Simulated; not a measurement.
# Se²⁺ in [Ar] 3d10 4s1 4p2 5p1: an all-electron calculation

Aim: the levels, the sizes of the orbitals and the parts of the energy of the selenium ion Se2+.

Program: a radial shooting solver on a logarithmic mesh, Libxc functionals. Level of theory: scalar-relativistic Kohn-Sham, LDA (Slater exchange, Perdew-Wang correlation), spin-polarised, spherical densities, point nucleus; open shells are filled with parallel spins first. These are calculated values, not measurements, unless marked.

## 1. The system

```
element       : selenium (Z = 34)
charge        : +2
electrons     : 32
configuration : [Ar] 3d10 4s1 4p2 5p1
```

The outer shells:

Se²⁺
```
[Ar] core
3d [↑↓][↑↓][↑↓][↑↓][↑↓]
4s [↑ ]
4p [↑ ][↑ ][  ]
5p [↑ ][  ][  ]
```

In the logs a row gives level, spin channel, occupation and eigenvalue; Etot, Ekin, Encl (electron-nucleus), Eh (Hartree) and Exc are energies, all in hartree; err is the last residual, it the number of iterations.

## 2. The calculation

Settings of this run:

```text
Z 34
configuration [Ar] 3d10 4s1 4p2 5p1 5s0 4d0 4f0 6p0
relativity scalar-relativistic
functional lda,pw
spin polarised
nucleus point
c 137.035999084
```

Run with:

```bash
python run_ks.py task.json out
```

The same process makes all the runs of this session.

What it wrote:

```text
1s      1   1.0000        -459.92942197
2s      1   1.0000         -60.11490929
2p      1   3.0000         -53.06962291
3s      1   1.0000          -8.95582508
3p      1   3.0000          -6.75234860
3d      1   5.0000          -3.10032117
4s      1   1.0000          -1.66138286
4p      1   2.0000          -1.18518108
5p      1   1.0000          -0.41750000
5s      1   0.0000          -0.53994719
4d      1   0.0000          -0.56312185
4f      1   0.0000          -0.23277318
6p      1   0.0000          -0.19156667
1s      2   1.0000        -459.91807385
2s      2   1.0000         -60.10802605
2p      2   3.0000         -53.06071213
3s      2   1.0000          -8.94117933
3p      2   3.0000          -6.73539654
3d      2   5.0000          -3.07623416
4s      2   0.0000          -1.51736977
4p      2   0.0000          -1.04295954
5p      2   0.0000          -0.36470530
5s      2   0.0000          -0.47684516
4d      2   0.0000          -0.45837785
4f      2   0.0000          -0.19216314
6p      2   0.0000          -0.17549434
Etot -2424.5969331026267
Ekin 2473.3603299224083
Encl -5813.880147291857
Eh 999.6673690356904
Exc -83.74448476886911
err 4.493380961678985e-09
it 14
```

Residual by iteration: 7.0e+00, 3.3e+00, 4.3e-01, 3.7e-01, 1.6e-01, 1.2e-02, 9.8e-04, 1.7e-04, 2.4e-05, 1.5e-05, 7.1e-06, 2.6e-07, 4.5e-09, 4.5e-09.

## 3. Orbitals and density

Radial moments (bohr):

| level | occupation | energy (eV) | <r> | outermost maximum (interpolated) | 90 % within | nodes |
| --- | --- | --- | --- | --- | --- | --- |
| 1s up | 1 | -12515.3 | 0.04414 | 0.0288 | 0.0789 | 0 |
| 1s down | 1 | -12515.0 | 0.04414 | 0.0288 | 0.0789 | 0 |
| 2s up | 1 | -1635.8 | 0.1962 | 0.165 | 0.303 | 1 |
| 2s down | 1 | -1635.6 | 0.1962 | 0.165 | 0.303 | 1 |
| 2p up | 3 | -1444.1 | 0.1713 | 0.132 | 0.280 | 0 |
| 2p down | 3 | -1443.9 | 0.1713 | 0.132 | 0.280 | 0 |
| 3s up | 1 | -243.70 | 0.5752 | 0.503 | 0.858 | 2 |
| 3s down | 1 | -243.30 | 0.5745 | 0.503 | 0.857 | 2 |
| 3p up | 3 | -183.74 | 0.5902 | 0.500 | 0.904 | 1 |
| 3p down | 3 | -183.28 | 0.5890 | 0.500 | 0.901 | 1 |
| 3d up | 5 | -84.364 | 0.6289 | 0.451 | 1.04 | 0 |
| 3d down | 5 | -83.709 | 0.6229 | 0.451 | 1.03 | 0 |
| 4s up | 1 | -45.209 | 1.634 | 1.44 | 2.39 | 3 |
| 4s down | 0 | -41.290 | 1.635 | 1.43 | 2.40 | 3 |
| 4p up | 2 | -32.250 | 1.874 | 1.63 | 2.77 | 2 |
| 4p down | 0 | -28.380 | 1.906 | 1.63 | 2.85 | 2 |
| 4d up | 0 | -15.323 | 2.747 | 2.29 | 4.19 | 1 |
| 5s up | 0 | -14.693 | 3.842 | 3.60 | 5.46 | 4 |
| 5s down | 0 | -12.976 | 4.020 | 3.72 | 5.74 | 4 |
| 4d down | 0 | -12.473 | 3.009 | 2.47 | 4.63 | 1 |
| 5p up | 1 | -11.361 | 4.462 | 4.22 | 6.33 | 3 |
| 5p down | 0 | -9.924 | 4.744 | 4.44 | 6.78 | 3 |
| 4f up | 0 | -6.334 | 5.104 | 4.56 | 7.54 | 0 |
| 4f down | 0 | -5.229 | 5.990 | 5.34 | 8.79 | 0 |
| 6p up | 0 | -5.213 | 8.117 | 8.13 | 11.4 | 4 |
| 6p down | 0 | -4.775 | 8.681 | 8.72 | 12.2 | 4 |

The radial density on a logarithmic grid:

| r (bohr) | 4πr²ρ (e/bohr) |
| --- | --- |
| 0.00147 | 0.8131 |
| 0.00228 | 1.804 |
| 0.00352 | 3.832 |
| 0.00546 | 7.875 |
| 0.00841 | 14.89 |
| 0.0131 | 25.50 |
| 0.0201 | 36.73 |
| 0.0312 | 41.99 |
| 0.0481 | 37.26 |
| 0.0747 | 35.36 |
| 0.115 | 46.97 |
| 0.179 | 44.05 |
| 0.275 | 26.96 |
| 0.427 | 32.15 |
| 0.658 | 24.11 |
| 1.02 | 7.108 |
| 1.57 | 2.768 |
| 2.44 | 0.8907 |
| 3.77 | 0.3523 |
| 5.85 | 0.1554 |
| 9.01 | 0.005347 |

Electron localisation function: r (bohr), ELF and a bar.

```
  0.00147  1.00 ##############################
  0.00228  1.00 ##############################
  0.00352  1.00 ##############################
  0.00546  1.00 ##############################
  0.00841  1.00 ##############################
   0.0131  1.00 ##############################
   0.0201  0.99 ##############################
   0.0312  0.94 ############################
   0.0481  0.56 #################
   0.0747  0.31 #########
    0.115  0.69 #####################
    0.179  0.74 ######################
    0.275  0.25 #######
    0.427  0.66 ####################
    0.658  0.74 ######################
     1.02  0.28 #########
     1.57  0.58 #################
     2.44  0.31 #########
     3.77  0.12 ####
     5.85  0.37 ###########
     9.01  0.01
```

Radial Coulomb (F) and exchange (G) integrals, eV:

| integral | shells | value |
| --- | --- | --- |
| F0 | 5p, 5p | 5.469 |
| F2 | 5p, 5p | 2.963 |
| F0 | 5p, 4p | 6.856 |
| F2 | 5p, 4p | 1.926 |
| G0 | 5p, 4p | 0.449 |
| G2 | 5p, 4p | 0.599 |
| F0 | 5p, 4s | 6.985 |
| G1 | 5p, 4s | 0.711 |
| F0 | 5p, 3d | 7.535 |
| F2 | 5p, 3d | 0.762 |

X-ray form factor f at sin θ/λ (1/Å): 0.05: 31.30, 0.15: 28.23, 0.25: 25.04, 0.4: 20.38, 0.6: 15.24, 1: 8.83, 1.5: 6.06.

## 4. Summary of results

```
                        quantity                   value
                    total energy     -2424.59693 hartree
exchange-correlation share of it                  3.45 %
                            −T/E                  1.0201
          highest occupied level       5p up, -11.361 eV
    most extended occupied level  5p up, <r> = 4.46 bohr
 radius at density 0.001 e/bohr³               4.80 bohr
    maxima of the radial density                       3
```

**Reading.** 5 principal shells are occupied and 3 maxima appear in the radial density; where shells overlap, one shows as a shoulder or not at all. −T/E is 1.020: with relativity the kinetic term as defined here no longer equals −E. This is not the tabulated ground configuration, so its levels and sizes aren't those of the ground state, and no measured value stands beside it.

Time and hardware: the run behind this took 0.27 s of wall time on one thread (processor not recorded).
